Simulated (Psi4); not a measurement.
# SiH2O2F2 (SMILES O[Si](O)(F)F) at BHLYP/def2-SVP

Aim: the energy change on altering one bond length of SiH2O2F2 at BHLYP/def2-SVP, from 2 runs. 

The results are computed with Psi4 1.11.

2 further runs of the same task are left out: 2 set aside as unsound or not needed.

**1. Starting point**

SiH2O2F2: 7 atoms, total charge 0, spin state singlet. As SMILES, `O[Si](O)(F)F`. The shape is that of a PBE0-D4/def2-TZVP optimisation. This is one conformer, not always the lowest.

Bond lengths: O1–Si2 1.609 Å, Si2–O3 1.609 Å, Si2–F4 1.583 Å, Si2–F5 1.583 Å, O1–H6 0.957 Å, O3–H7 0.957 Å. Angles: O1–Si2–O3 107.3°, O1–Si2–F4 112.2°, O1–Si2–F5 110.1°, O3–Si2–F4 110.1°, O3–Si2–F5 112.2°, F4–Si2–F5 104.9°, Si2–O1–H6 118.9°, Si2–O3–H7 118.9°.

**2. Energy and forces at BHLYP/def2-SVP**

Contents of input.json:

```json
{
 "schema_name": "qcschema_input",
 "schema_version": 1,
 "molecule": {
  "schema_name": "qcschema_molecule",
  "schema_version": 2,
  "symbols": ["O", "Si", "O", "F", "F", "H", "H"],
  "geometry": [-2.12216244, 0.83866045, 1.68280111, -0.02097596, -0.03420404, -0.33504844, 2.49670616, -0.73056812, 1.22208588, -0.91368258, -2.38615718, -1.95322092, 0.44975482, 2.13879203, -2.33589046, -3.456876, 1.93186702, 1.13799307, 3.68288724, -1.88689154, 0.49510824],
  "molecular_charge": 0,
  "molecular_multiplicity": 1,
  "fix_symmetry": "c1"
 },
 "driver": "gradient",
 "model": {
  "method": "bhhlyp",
  "basis": "def2-SVP"
 },
 "keywords": {
  "puream": true,
  "e_convergence": 1e-09,
  "d_convergence": 1e-08,
  "scf_type": "pk",
  "dft_radial_points": 99,
  "dft_spherical_points": 590,
  "scf_properties": ["MULLIKEN_CHARGES", "MAYER_INDICES", "QUADRUPOLE"]
 }
}
```

Launch:

```
$ psi4 --qcschema input.json -n 1 --memory 1600MB
```

stdout, cut to the lines that bear on the results:

```text
[...]
  Running in c1 symmetry.
[...]
  Nuclear repulsion =  270.470000842260276
[...]
  Multiplicity = 1
[...]
  Nalpha       = 25
  Nbeta        = 25
[...]
    Number of basis functions: 84
[...]
   @RKS iter   1:  -640.29909001266583   -5.08677e-01   9.88792e-03 ADIIS/DIIS
[...]
   @RKS iter  10:  -640.54361921385782   -3.97904e-12   5.82712e-09 DIIS
[...]
    Orbital Energies [Eh]
    ---------------------
    Doubly Occupied:
       1A    -67.254288     2A    -25.307684     3A    -25.307624
       4A    -19.705850     5A    -19.705820     6A     -5.716870
       7A     -3.986284     8A     -3.986099     9A     -3.984750
      10A     -1.351428    11A     -1.327786    12A     -1.162672
      13A     -1.143345    14A     -0.698142    15A     -0.629424
      16A     -0.612007    17A     -0.594221    18A     -0.558160
      19A     -0.554221    20A     -0.535106    21A     -0.517757
      22A     -0.470558    23A     -0.458247    24A     -0.438621
      25A     -0.430584
[...]
  @RKS Final Energy:  -640.54361921385782
   => Energetics <=
    Nuclear Repulsion Energy =            270.4700008422602764
    One-Electron Energy =               -1426.9157766631349205
    Two-Electron Energy =                 546.8694685759943468
    DFT Exchange-Correlation Energy =     -30.9673119689775795
    Empirical Dispersion Energy =           0.0000000000000000
    VV10 Nonlocal Energy =                  0.0000000000000000
    Total Energy =                       -640.5436192138578235
[...]
 Multipole Moments:
 ------------------------------------------------------------------------------------
     Multipole            Electronic (a.u.)      Nuclear  (a.u.)        Total (a.u.)
 ------------------------------------------------------------------------------------
 L = 1.  Multiply by 2.5417464519 to convert [e a0] to [Debye]
 Dipole X            :         -0.3595335            0.3447560           -0.0147775
 Dipole Y            :         -0.1523736            0.1460807           -0.0062929
 Dipole Z            :         -3.0867271            2.9592576           -0.1274696
 Magnitude           :                                                    0.1284775
 L = 2.  Multiply by 1.3450342976 to convert [e a0^2] to [Debye ang]
 Quadrupole XX       :       -140.1735266          120.7218821          -19.4516444
 Quadrupole XY       :          9.5675428          -14.2123479           -4.6448051
[...]
  Mulliken Charges: (a.u.)
   Center  Symbol    Alpha    Beta     Spin     Total
       1     O     4.20913  4.20913  0.00000 -0.41825
       2    SI     6.41897  6.41897  0.00000  1.16207
       3     O     4.20909  4.20909  0.00000 -0.41818
       4     F     4.68832  4.68832  0.00000 -0.37663
       5     F     4.68831  4.68831  0.00000 -0.37661
       6     H     0.39308  0.39308  0.00000  0.21383
       7     H     0.39311  0.39311  0.00000  0.21378
   Total alpha = 25.00000, Total beta = 25.00000, Total charge =  0.00000
  Mayer Bond Indices:
[...]
  -Total Gradient:
     Atom            X                  Y                   Z
    ------   -----------------  -----------------  -----------------
       1        0.007750369005    -0.005215278630     0.001194883869
       2       -0.001419061698    -0.000593874124    -0.012374827048
       3       -0.007263604937     0.005310216557     0.002376579137
       4        0.002939172233     0.008410886092     0.006343828710
       5       -0.001319634423    -0.007728606685     0.007637997667
       6       -0.002939921943     0.002839145469    -0.002446518241
       7        0.002254549291    -0.003022223337    -0.002717218601
[...]
```

The result, in JSON:

```text
{
 "driver": "gradient",
 "model": {
  "method": "bhhlyp",
  "basis": "def2-SVP"
 },
 "success": true,
 "return_result": [0.007750369004696368, -0.0052152786299760195, 0.0011948838690671038, -0.001419061697588444, -0.0005938741241625663, -0.012374827047917791, -0.007263604936979638, 0.005310216556636313, 0.0023765791373911993, 0.002939172233049063, 0.008410886091781145, 0.006343828710449348, -0.0013196344233096444, -0.007728606685076966, 0.00763799766690694, -0.0029399219430565893, 0.002839145468786261, -0.0024465182408221903, 0.0022545492908716547, -0.0030222233365744533, -0.002717218600679333],
 "properties": {
  "calcinfo_nbasis": 84,
  "calcinfo_nmo": 84,
  "calcinfo_nalpha": 25,
  "calcinfo_nbeta": 25,
  "calcinfo_natom": 7,
  "nuclear_repulsion_energy": 270.4700008422603,
  "return_energy": -640.5436192138578,
  "return_gradient": [0.007750369004696368, -0.0052152786299760195, 0.0011948838690671038, -0.001419061697588444, -0.0005938741241625663, -0.012374827047917791, -0.007263604936979638, 0.005310216556636313, 0.0023765791373911993, 0.002939172233049063, 0.008410886091781145, 0.006343828710449348, -0.0013196344233096444, -0.007728606685076966, 0.00763799766690694, -0.0029399219430565893, 0.002839145468786261, -0.0024465182408221903, 0.0022545492908716547, -0.0030222233365744533, -0.002717218600679333],
  "scf_one_electron_energy": -1426.915776663135,
  "scf_two_electron_energy": 546.8694685759943,
  "scf_xc_energy": -30.96731196897758,
  "scf_dipole_moment": [-0.01477754494464456, -0.0062928934325204855, -0.12746955114741665],
  "scf_total_energy": -640.5436192138578,
  "scf_total_gradient": [0.007750369004696368, -0.0052152786299760195, 0.0011948838690671038, -0.001419061697588444, -0.0005938741241625663, -0.012374827047917791, -0.007263604936979638, 0.005310216556636313, 0.0023765791373911993, 0.002939172233049063, 0.008410886091781145, 0.006343828710449348, -0.0013196344233096444, -0.007728606685076966, 0.00763799766690694, -0.0029399219430565893, 0.002839145468786261, -0.0024465182408221903, 0.0022545492908716547, -0.0030222233365744533, -0.002717218600679333],
  "scf_iterations": 10
 }
}
```

Run time: 7.8 s. Hardware: 1 thread of AMD EPYC 9R45 (Zen 5), shared host; peak memory 1 GiB.

**3. The distorted shape: a single-point energy at BHLYP/def2-SVP**

Contents of f2h2o2si.xyz:

```xyz
7
F2H2O2Si
O     -0.911137     0.270272     0.976979
Si     0.200763    -0.191628    -0.090821
O      1.533063    -0.560128     0.733179
F     -0.271637    -1.436228    -0.947121
F      0.449863     0.958272    -1.149621
H     -1.829300     1.022300     0.602200
H      2.160763    -1.172028     0.348479
```

Contents of f2h2o2si.py:

```python
import psi4

psi4.set_memory('1600 MB')
psi4.set_num_threads(1)
psi4.core.set_output_file('psi4.out', False)

with open('f2h2o2si.xyz') as f:
    atoms = ''.join(f.readlines()[2:])
mol = psi4.geometry('0 1\n' + atoms + 'symmetry c1\nno_reorient\nno_com')

psi4.set_options({
    'basis': 'def2-SVP',
    'puream': True,
    'e_convergence': 1e-09,
    'd_convergence': 1e-08,
    'scf_type': 'pk',
    'dft_radial_points': 99,
    'dft_spherical_points': 590,
})

E, wfn = psi4.energy('bhhlyp', return_wfn=True)
psi4.oeprop(wfn, 'QUADRUPOLE', 'LOWDIN_CHARGES', 'WIBERG_LOWDIN_INDICES')
print(f'bhhlyp energy: {E:.10f} Eh')
```

Launch:

```
$ python f2h2o2si.py
```

psi4.out, cut to the lines that bear on the results:

```text
[...]
  Running in c1 symmetry.
[...]
  Nuclear repulsion =  268.897854627139282
[...]
  Multiplicity = 1
[...]
  Nalpha       = 25
  Nbeta        = 25
[...]
    Number of basis functions: 84
[...]
   @RKS iter   1:  -640.22833390217693   -5.97551e-01   1.00198e-02 DIIS/ADIIS
[...]
   @RKS iter  12:  -640.49428286716204   -1.93268e-12   6.19100e-09 DIIS
[...]
    Orbital Energies [Eh]
    ---------------------
    Doubly Occupied:
       1A    -67.248788     2A    -25.303726     3A    -25.303272
       4A    -19.714781     5A    -19.703444     6A     -5.711529
       7A     -3.980916     8A     -3.980818     9A     -3.979314
      10A     -1.347289    11A     -1.323775    12A     -1.153120
      13A     -1.103018    14A     -0.677998    15A     -0.622861
      16A     -0.593649    17A     -0.573427    18A     -0.551544
      19A     -0.540938    20A     -0.530885    21A     -0.513584
      22A     -0.464296    23A     -0.448171    24A     -0.432142
      25A     -0.420412
[...]
  @RKS Final Energy:  -640.49428286716204
   => Energetics <=
    Nuclear Repulsion Energy =            268.8978546271392815
    One-Electron Energy =               -1424.1359397491967229
    Two-Electron Energy =                 545.6599025888251617
    DFT Exchange-Correlation Energy =     -30.9161003339298830
    Empirical Dispersion Energy =           0.0000000000000000
    VV10 Nonlocal Energy =                  0.0000000000000000
    Total Energy =                       -640.4942828671620418
[...]
 Multipole Moments:
 ------------------------------------------------------------------------------------
     Multipole            Electronic (a.u.)      Nuclear  (a.u.)        Total (a.u.)
 ------------------------------------------------------------------------------------
 L = 1.  Multiply by 2.5417464519 to convert [e a0] to [Debye]
 Dipole X            :        -18.5275817           18.3711369           -0.1564448
 Dipole Y            :         17.9662698          -17.8635282            0.1027417
 Dipole Z            :         10.2579988          -10.4128237           -0.1548249
 Magnitude           :                                                    0.2429024
 L = 2.  Multiply by 1.3450342976 to convert [e a0^2] to [Debye ang]
 Quadrupole XX       :       -149.0485783          130.3746094          -18.6739690
 Quadrupole XY       :         17.4724565          -22.8187118           -5.3462553
[...]
```

The script printed:

```text
bhhlyp energy: -640.4942828672 Eh
```

It took 6.6 s on 1 thread of AMD EPYC 9R45 (Zen 5), shared host; peak memory 1 GiB.

**4. Summary of results**

Level: BHLYP/def2-SVP.

| quantity | value |
| --- | --- |
| first shape: total energy | -640.54362 Eh |
| first shape: dipole moment | 0.33 D |
| first shape: HOMO energy | -11.72 eV |
| first shape: LUMO energy | 1.58 eV |
| first shape: HOMO–LUMO gap | 13.30 eV |
| first shape: largest force on an atom | 0.641 eV/Å |
| distorted shape: total energy | -640.49428 Eh |
| distorted shape: dipole moment | 0.62 D |
| distorted shape: HOMO energy | -11.44 eV |
| distorted shape: LUMO energy | 0.03 eV |
| distorted shape: HOMO–LUMO gap | 11.47 eV |
| energy change with the O1–H6 bond stretched from 0.957 to 1.245 Å | 1.343 eV |

**Reading.** With the O1–H6 bond stretched from 0.957 to 1.245 Å the energy rises by 1.34 eV (31 kcal/mol). The first shape isn't relaxed at this level, so the change isn't measured from a minimum. The largest force (first shape) is 0.64 eV/Å: the shape isn't a stationary point for this species at this level. Mulliken charges (first shape) run from -0.42 on O1 to +1.16 on Si2.
